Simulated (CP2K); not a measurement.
**InNH4 (SMILES [NH2][InH2]): PM3**

What is the vertical electron affinity of InNH4 at PM3? 

Program for the calculation: CP2K 2026.2.

1 further run of the same task is left out (it didn't finish).

## Step 1: The molecule

InNH4 has 6 atoms, charge 0, and is taken as a singlet. As SMILES, `[NH2][InH2]`. The shape is that of a PBE0-D4/def2-TZVP optimisation.

Bond lengths: N1–In2 2.007 Å, N1–H3 1.006 Å, N1–H4 1.006 Å, In2–H5 1.712 Å, In2–H6 1.712 Å. Angles: N1–In2–H5 115.0°, N1–In2–H6 115.0°, In2–N1–H3 124.3°, In2–N1–H4 124.3°, H5–In2–H6 130.0°, H3–N1–H4 111.3°.

## Step 2: Energy and forces at PM3

molecule.xyz

```xyz
6

N     -0.092200    -1.060500     0.036600
In     0.095300     0.935900    -0.048300
H     -0.598000    -1.552900     0.753400
H      0.311900    -1.697300    -0.629300
H      1.012500     1.520500    -1.370700
H     -0.687400     1.790300     1.212100
```

job.inp

```
&GLOBAL
  PROJECT job
  RUN_TYPE ENERGY_FORCE
  PRINT_LEVEL MEDIUM
&END GLOBAL
&FORCE_EVAL
  METHOD QS
  &DFT
    CHARGE 0
    MULTIPLICITY 1
    &QS
      METHOD PM3
      EPS_DEFAULT 1.0E-10
      &SE
        &COULOMB
          CUTOFF [angstrom] 50
          RC_RANGE [angstrom] 0
        &END COULOMB
        &EXCHANGE
          CUTOFF [angstrom] 50
          RC_RANGE [angstrom] 0
        &END EXCHANGE
      &END SE
    &END QS
    &POISSON
      PERIODIC NONE
      POISSON_SOLVER ANALYTIC
    &END POISSON
    &SCF
      SCF_GUESS ATOMIC
      EPS_SCF 1.0E-06
      MAX_SCF 100
      ADDED_MOS 4
      &DIAGONALIZATION
        ALGORITHM STANDARD
      &END DIAGONALIZATION
      &MIXING
        METHOD DIRECT_P_MIXING
        ALPHA 0.4
      &END MIXING
    &END SCF
    &PRINT
      &MOMENTS
        PERIODIC F
        REFERENCE COM
        MAX_MOMENT 1
      &END MOMENTS
      &MO ON
        ENERGIES T
        OCCUPATION_NUMBERS T
        NDIGITS 6
        &EACH
          QS_SCF 0
        &END EACH
        ADD_LAST NUMERIC
      &END MO
      &HIRSHFELD OFF
      &END HIRSHFELD
    &END PRINT
  &END DFT
  &SUBSYS
    &CELL
      ABC [angstrom] 11.7 13.5 12.6
      PERIODIC NONE
    &END CELL
    &TOPOLOGY
      COORD_FILE_NAME molecule.xyz
      COORD_FILE_FORMAT XYZ
      &CENTER_COORDINATES
      &END CENTER_COORDINATES
    &END TOPOLOGY
  &END SUBSYS
  &PRINT
    &FORCES ON
    &END FORCES
  &END PRINT
&END FORCE_EVAL
```

Launch:

```sh
$ OMP_NUM_THREADS=1 cp2k.psmp job.inp > job.out
```

Standard output:

```text
CP2K| version string:                                       CP2K version 2026.2
[...]
 GLOBAL| Method name                                                        CP2K
[...]
 GLOBAL| Run type                                                   ENERGY_FORCE
[...]
                             - Atoms:                                          6
[...]
                             - Spherical basis functions:                     12
[...]
 Number of electrons:                                                         12
[...]
     1 P_Mix/Diag. 0.40E+00    0.0     0.73060361        -7.4850295359 -7.49E+00
[...]
    16 DIIS/Diag.  0.12E-06    0.0     0.00000027       -10.1886408298 -1.43E-12
  *** SCF run converged in    16 steps ***
  Core-core repulsion energy [eV]:                            329.84301196086983
  Core Hamiltonian energy [eV]:                              -403.12569766395791
  Two-electron integral energy [eV]:                         -407.92866178500890
  Electronic energy [eV]:                                    -607.09002855646236
  Total energy [eV]:                                         -277.24701659559247
  Atomic reference energy [eV]:                               278.33479325771657
  Heat of formation [kcal/mol]:                                25.08472773479469
[...]
 SE_DIPOLE| Moment [Debye]          0.27523662       2.97526249      -0.12935570
 SE_DIPOLE| Derivative [a.u.]       0.00000000       0.00000000       0.00000000
 ENERGY| Total FORCE_EVAL ( QS ) energy [hartree]            -10.188640829775252
 FORCES| Atomic forces [hartree/bohr]
 FORCES|   Atom     x               y               z               |f|
 FORCES|      1 -1.56405289E-03 -1.84184660E-02  8.53801972E-04   1.85044624E-02
 FORCES|      2  7.31638025E-04  7.46469774E-03 -3.49380912E-04   7.50859997E-03
 FORCES|      3  6.57581534E-03  5.16001715E-03 -9.52518802E-03   1.26726608E-02
 FORCES|      4 -5.57624609E-03  7.12429238E-03  8.94867084E-03   1.27251237E-02
 FORCES|      5 -4.07124257E-03 -3.82874581E-05  6.09318059E-03   7.32825570E-03
 FORCES|      6  3.90408819E-03 -1.29225383E-03 -6.02108447E-03   7.29145272E-03
 FORCES| Sum     2.08166817E-17 -1.11022302E-16  4.85722573E-17
 FORCES| Total atomic force                                       1.22957513E-16
[...]
```

Run time: 0.2 s. Hardware: 1 thread of Arm Neoverse V2, shared host.

## Step 3: The doublet anion

molecule.xyz is that of step 2.

job.inp

```
&FORCE_EVAL
   METHOD QUICKSTEP
   &DFT
      CHARGE -1
      MULTIPLICITY 2
      UKS T
      &QS
         METHOD PM3
         EPS_DEFAULT 1.0E-10
         &SE
            &COULOMB
               CUTOFF [angstrom] 50
               RC_RANGE [angstrom] 0
            &END COULOMB
            &EXCHANGE
               CUTOFF [angstrom] 50
               RC_RANGE [angstrom] 0
            &END EXCHANGE
         &END SE
      &END QS
      &POISSON
         PERIODIC NONE
         POISSON_SOLVER ANALYTIC
      &END POISSON
      &SCF
         SCF_GUESS ATOMIC
         EPS_SCF 1.0E-06
         MAX_SCF 50
         &OT
            MINIMIZER DIIS
            PRECONDITIONER FULL_ALL
         &END OT
         &OUTER_SCF
            EPS_SCF 1.0E-06
            MAX_SCF 8
         &END OUTER_SCF
      &END SCF
      &PRINT
         &MOMENTS
            PERIODIC F
            REFERENCE COM
            MAX_MOMENT 1
         &END MOMENTS
         &MO_CUBES
            NLUMO 3
            NHOMO -1
            WRITE_CUBE F
         &END MO_CUBES
         &HIRSHFELD OFF
         &END HIRSHFELD
      &END PRINT
   &END DFT
   &SUBSYS
      &CELL
         ABC 11.7 13.5 12.6
         PERIODIC NONE
      &END CELL
      &TOPOLOGY
         COORD_FILE_NAME molecule.xyz
         COORD_FILE_FORMAT XYZ
         &CENTER_COORDINATES
         &END CENTER_COORDINATES
      &END TOPOLOGY
   &END SUBSYS
   &PRINT
      &FORCES ON
      &END FORCES
   &END PRINT
&END FORCE_EVAL

&GLOBAL
   PROJECT_NAME job
   RUN_TYPE ENERGY_FORCE
   PRINT_LEVEL MEDIUM
&END GLOBAL
```

Launch:

```sh
$ OMP_NUM_THREADS=1 cp2k.psmp -i job.inp > job.out 2>&1
```

Standard output:

```text
CP2K| version string:                                       CP2K version 2026.2
[...]
 GLOBAL| Method name                                                        CP2K
[...]
 GLOBAL| Run type                                                   ENERGY_FORCE
[...]
                             - Atoms:                                          6
[...]
                             - Spherical basis functions:                     12
[...]
 Number of electrons:                                                          7
[...]
     1 OT DIIS     0.15E+00    0.0     0.24138833        -8.0009694710 -8.00E+00
[...]
    13 OT DIIS     0.15E+00    0.0     0.00000084       -10.2874777634 -4.44E-11
  *** SCF run converged in    13 steps ***
  Core-core repulsion energy [eV]:                            329.84301196086983
  Core Hamiltonian energy [eV]:                              -422.58922615287401
  Two-electron integral energy [eV]:                         -374.38058428928122
  Electronic energy [eV]:                                    -609.77951829751464
  Total energy [eV]:                                         -279.93650633664475
  Atomic reference energy [eV]:                               278.33479325771657
  Heat of formation [kcal/mol]:                               -36.93638399606404
[...]
 SE_DIPOLE| Moment [Debye]          0.21274232       2.34560783      -0.10471918
 SE_DIPOLE| Derivative [a.u.]       0.00000000       0.00000000       0.00000000
 *** WARNING in qs_scf_post_se.F:140 :: Printing of MO cube files not ***
 *** implemented for Semi-Empirical method.                           ***
 ENERGY| Total FORCE_EVAL ( QS ) energy [hartree]            -10.287477763515650
 FORCES| Atomic forces [hartree/bohr]
 FORCES|   Atom     x               y               z               |f|
 FORCES|      1 -3.69879099E-03 -3.92675841E-02  1.62408497E-03   3.94748258E-02
 FORCES|      2  2.13177255E-03  2.22947850E-02 -9.73181778E-04   2.24176041E-02
 FORCES|      3  6.60934995E-03  6.40909972E-03 -9.29609412E-03   1.30834794E-02
 FORCES|      4 -5.23629913E-03  8.32448273E-03  8.70965300E-03   1.31367384E-02
 FORCES|      5 -4.35490248E-03  1.82030271E-03  6.73085685E-03   8.22089481E-03
 FORCES|      6  4.54887011E-03  4.18914013E-04 -6.79531891E-03   8.18804417E-03
 FORCES| Sum    -8.32667268E-17  8.32667268E-17 -1.38777878E-17
 FORCES| Total atomic force                                       1.18571871E-16
[...]
```

Wall time 0.84 s (1 thread of Arm Neoverse V2, shared host).

## Step 4: What came out

Level: PM3.

| quantity | value |
| --- | --- |
| singlet InNH4: total energy | -10.18864 Eh |
| singlet InNH4: dipole moment | 2.99 D |
| singlet InNH4: HOMO energy | -10.38 eV |
| singlet InNH4: LUMO energy | -2.37 eV |
| singlet InNH4: HOMO–LUMO gap | 8.02 eV |
| singlet InNH4: heat of formation at this unrelaxed shape | 25.1 kcal/mol |
| singlet InNH4: largest force on an atom | 0.952 eV/Å |
| doublet anion: total energy | -10.28748 Eh |
| doublet anion: heat of formation at this unrelaxed shape | -36.9 kcal/mol |
| doublet anion: largest force on an atom | 2.030 eV/Å |
| vertical electron affinity (to the doublet anion) | 2.689 eV |

In words: At fixed nuclei the extra electron is bound by 2.69 eV (62 kcal/mol). The largest force (singlet InNH4) is 0.95 eV/Å: the shape isn't a stationary point for this species at this level. A minimal valence basis can't be trusted even for the sign of an electron affinity.
